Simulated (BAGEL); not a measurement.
# BGeNH5 (SMILES B[N][GeH3]) at ROHF/6-31G(d) (density fitting with qzvpp-jkfit, spherical functions)

What is the vertical doublet–quartet gap of BGeNH5 at ROHF/6-31G* (density fitting with qzvpp-jkfit, spherical functions)? 

The calculation is run with BAGEL 1.2.2.

1 further run of the same task is left out (set aside as unsound or not needed).

### Step 1. The molecule

BGeNH5: 8 atoms, total charge 0, spin state doublet. SMILES: `B[N][GeH3]`. Geometry: relaxed at PBE0-D4/def2-TZVP.

Bond lengths: B1–N2 1.338 Å, N2–Ge3 1.820 Å, B1–H4 1.208 Å, B1–H5 1.208 Å, Ge3–H6 1.535 Å, Ge3–H7 1.534 Å, Ge3–H8 1.536 Å. Angles: B1–N2–Ge3 177.0°, N2–B1–H4 120.1°, N2–B1–H5 120.4°, N2–Ge3–H6 108.1°, N2–Ge3–H7 109.2°, N2–Ge3–H8 106.3°, H4–B1–H5 119.6°, H6–Ge3–H7 111.1°, H6–Ge3–H8 110.9°, H7–Ge3–H8 111.0°.

### Step 2. A single-point energy at ROHF/6-31G(d) (density fitting with qzvpp-jkfit, spherical functions)

The input, hf.json:

```json
{ "bagel" : [

{
  "title" : "molecule",
  "basis" : "6-31gs.json",
  "df_basis" : "qzvpp-jkfit",
  "angstrom" : true,
  "geometry" : [
    { "atom" : "B", "xyz" : [      -0.810700,       1.044200,      -1.169800 ] },
    { "atom" : "N", "xyz" : [      -0.148400,       0.268000,      -0.304200 ] },
    { "atom" : "Ge", "xyz" : [       0.669800,      -0.823400,       0.900500 ] },
    { "atom" : "H", "xyz" : [      -1.752600,       0.600200,      -1.782900 ] },
    { "atom" : "H", "xyz" : [      -0.471400,       2.189900,      -1.345900 ] },
    { "atom" : "H", "xyz" : [       0.832900,      -0.046400,       2.213800 ] },
    { "atom" : "H", "xyz" : [       2.031700,      -1.257900,       0.343400 ] },
    { "atom" : "H", "xyz" : [      -0.259000,      -2.031700,       1.089300 ] }
  ]
},

{ "title" : "rohf", "charge" : 0, "nopen" : 1 },

{ "title" : "print", "file" : "orbitals.molden", "orbitals" : true }

]}
```

The basis set 6-31G* is read from a file made from the Basis Set Exchange's data (not shown).

The run is started by

```console
$ BAGEL_NUM_THREADS=1 BAGEL hf.json > hf.out
```

Log:

```text
* using 1 threads per process

  ===============================================================
  ===============================================================

  *** Geometry ***

  { "atom" : "B", "xyz" : [     -1.532001,      1.973252,     -2.210602 ] },
  { "atom" : "N", "xyz" : [     -0.280435,      0.506447,     -0.574855 ] },
  { "atom" : "Ge", "xyz" : [      1.265739,     -1.556000,      1.701698 ] },
  { "atom" : "H", "xyz" : [     -3.311934,      1.134214,     -3.369193 ] },
  { "atom" : "H", "xyz" : [     -0.890817,      4.138311,     -2.543382 ] },
  { "atom" : "H", "xyz" : [      1.573953,     -0.087683,      4.183476 ] },
  { "atom" : "H", "xyz" : [      3.839357,     -2.377086,      0.648932 ] },
  { "atom" : "H", "xyz" : [     -0.489439,     -3.839357,      2.058479 ] },

  Number of auxiliary basis functions:      508

  Since a DF basis is specified, we compute 2- and 3-index integrals:
    o Being stored without compression. Storage requirement is 0.020 GB

  Number of basis functions:       70
  Number of electrons      :       49

    * METHOD: MOLECULE                             0.40

  *** Open-shell HF ***

  === Nuclear Repulsion ===
   162.9940641148

      * DIIS with orbital gradients will be used.

  === ROHF iteration (6-31gs.json) ===
      0      -2156.82304229          0.04766064           0.15
      1      -2156.93345949          0.03934948           0.14
      2      -2157.00080022          0.02904723           0.14
      3      -2157.07874069          0.00351488           0.15
      4      -2157.08401706          0.00145928           0.14
      5      -2157.08532649          0.00046763           0.14
      6      -2157.08562047          0.00013312           0.14
      7      -2157.08568536          0.00005117           0.14
      8      -2157.08568393          0.00001886           0.14
      9      -2157.08568522          0.00000507           0.14
     10      -2157.08568630          0.00000280           0.15
     11      -2157.08568630          0.00000108           0.14
     12      -2157.08568651          0.00000052           0.14
     13      -2157.08568658          0.00000028           0.14
     14      -2157.08568659          0.00000013           0.14
     15      -2157.08568660          0.00000008           0.14
     16      -2157.08568660          0.00000005           0.14
     17      -2157.08568660          0.00000004           0.14
     18      -2157.08568660          0.00000003           0.15
     19      -2157.08568660          0.00000002           0.14
     20      -2157.08568660          0.00000001           0.16
    * SCF iteration converged.

    * S^2 (ROHF) is 0.7500

    * Permanent dipole moment:
           (   -0.354094,     0.455211,    -0.514951) a.u.

    * METHOD: ROHF                                 3.31

    * METHOD: PRINT                                0.01

  ===============================================================
```

It took 4.2 s on 1 thread of Intel Xeon Platinum 8259CL at 2.50GHz (Skylake/Cascade Lake), shared host; peak memory 0.11 GiB.

### Step 3. The quartet, same level

The input, calc.json:

```json
{ "bagel" : [

{
  "title" : "molecule",
  "basis" : "6-31gs.json",
  "df_basis" : "qzvpp-jkfit",
  "angstrom" : true,
  "geometry" : [
    { "atom" : "B", "xyz" : [   -0.810700,    1.044200,   -1.169800 ] },
    { "atom" : "N", "xyz" : [   -0.148400,    0.268000,   -0.304200 ] },
    { "atom" : "Ge", "xyz" : [    0.669800,   -0.823400,    0.900500 ] },
    { "atom" : "H", "xyz" : [   -1.752600,    0.600200,   -1.782900 ] },
    { "atom" : "H", "xyz" : [   -0.471400,    2.189900,   -1.345900 ] },
    { "atom" : "H", "xyz" : [    0.832900,   -0.046400,    2.213800 ] },
    { "atom" : "H", "xyz" : [    2.031700,   -1.257900,    0.343400 ] },
    { "atom" : "H", "xyz" : [   -0.259000,   -2.031700,    1.089300 ] }
  ]
},
{ "title" : "rohf", "nopen" : 3 },
{ "title" : "print", "file" : "orbitals.molden", "orbitals" : true }

]}
```

The basis set 6-31G* is read from a file made from the Basis Set Exchange's data (not shown).

The run is started by

```console
$ BAGEL_NUM_THREADS=1 BAGEL calc.json > calc.out
```

Log:

```text
* using 1 threads per process

  ===============================================================
  ===============================================================

  *** Geometry ***

  { "atom" : "B", "xyz" : [     -1.532001,      1.973252,     -2.210602 ] },
  { "atom" : "N", "xyz" : [     -0.280435,      0.506447,     -0.574855 ] },
  { "atom" : "Ge", "xyz" : [      1.265739,     -1.556000,      1.701698 ] },
  { "atom" : "H", "xyz" : [     -3.311934,      1.134214,     -3.369193 ] },
  { "atom" : "H", "xyz" : [     -0.890817,      4.138311,     -2.543382 ] },
  { "atom" : "H", "xyz" : [      1.573953,     -0.087683,      4.183476 ] },
  { "atom" : "H", "xyz" : [      3.839357,     -2.377086,      0.648932 ] },
  { "atom" : "H", "xyz" : [     -0.489439,     -3.839357,      2.058479 ] },

  Number of auxiliary basis functions:      508

  Since a DF basis is specified, we compute 2- and 3-index integrals:
    o Being stored without compression. Storage requirement is 0.020 GB

  Number of basis functions:       70
  Number of electrons      :       49

    * METHOD: MOLECULE                             0.40

  *** Open-shell HF ***

  === Nuclear Repulsion ===
   162.9940641148

      * DIIS with orbital gradients will be used.

  === ROHF iteration (6-31gs.json) ===
      0      -2156.40301459          0.05422704           0.15
      1      -2156.44755904          0.05794392           0.14
      2      -2156.47029273          0.05902344           0.15
      3      -2156.84888808          0.00730751           0.14
      4      -2156.87195357          0.00362158           0.14
      5      -2156.87899527          0.00167421           0.14
      6      -2156.88076048          0.00092095           0.16
      7      -2156.88138615          0.00059950           0.15
      8      -2156.88163957          0.00032121           0.17
      9      -2156.88173129          0.00007164           0.15
     10      -2156.88194573          0.00002671           0.14
     11      -2156.88195201          0.00001096           0.14
     12      -2156.88194490          0.00000402           0.14
     13      -2156.88194860          0.00000130           0.14
     14      -2156.88195054          0.00000076           0.14
     15      -2156.88195097          0.00000036           0.20
     16      -2156.88195064          0.00000022           0.14
     17      -2156.88195058          0.00000014           0.16
     18      -2156.88195058          0.00000004           0.21
     19      -2156.88195061          0.00000002           0.16
     20      -2156.88195061          0.00000001           0.15
    * SCF iteration converged.

    * S^2 (ROHF) is 3.7500

    * Permanent dipole moment:
           (   -1.182775,     1.426726,    -1.584120) a.u.

    * METHOD: ROHF                                 3.53

    * METHOD: PRINT                                0.01

  ===============================================================
```

It took 4.5 s on 1 thread of Intel Xeon Platinum 8259CL at 2.50GHz (Skylake/Cascade Lake), shared host; peak memory 0.11 GiB.

### Step 4. What came out

At ROHF/6-31G* (density fitting with qzvpp-jkfit, spherical functions):

| quantity | value |
| --- | --- |
| doublet: total energy | -2157.08569 Eh |
| doublet: dipole moment | 1.97 D |
| doublet: ⟨S²⟩ | 0.750 |
| quartet: total energy | -2156.88195 Eh |
| quartet: dipole moment | 6.20 D |
| quartet: ⟨S²⟩ | 3.750 |
| vertical energy of the quartet above the doublet | 5.544 eV |

At this shape the quartet lies 5.54 eV (128 kcal/mol) above the doublet.
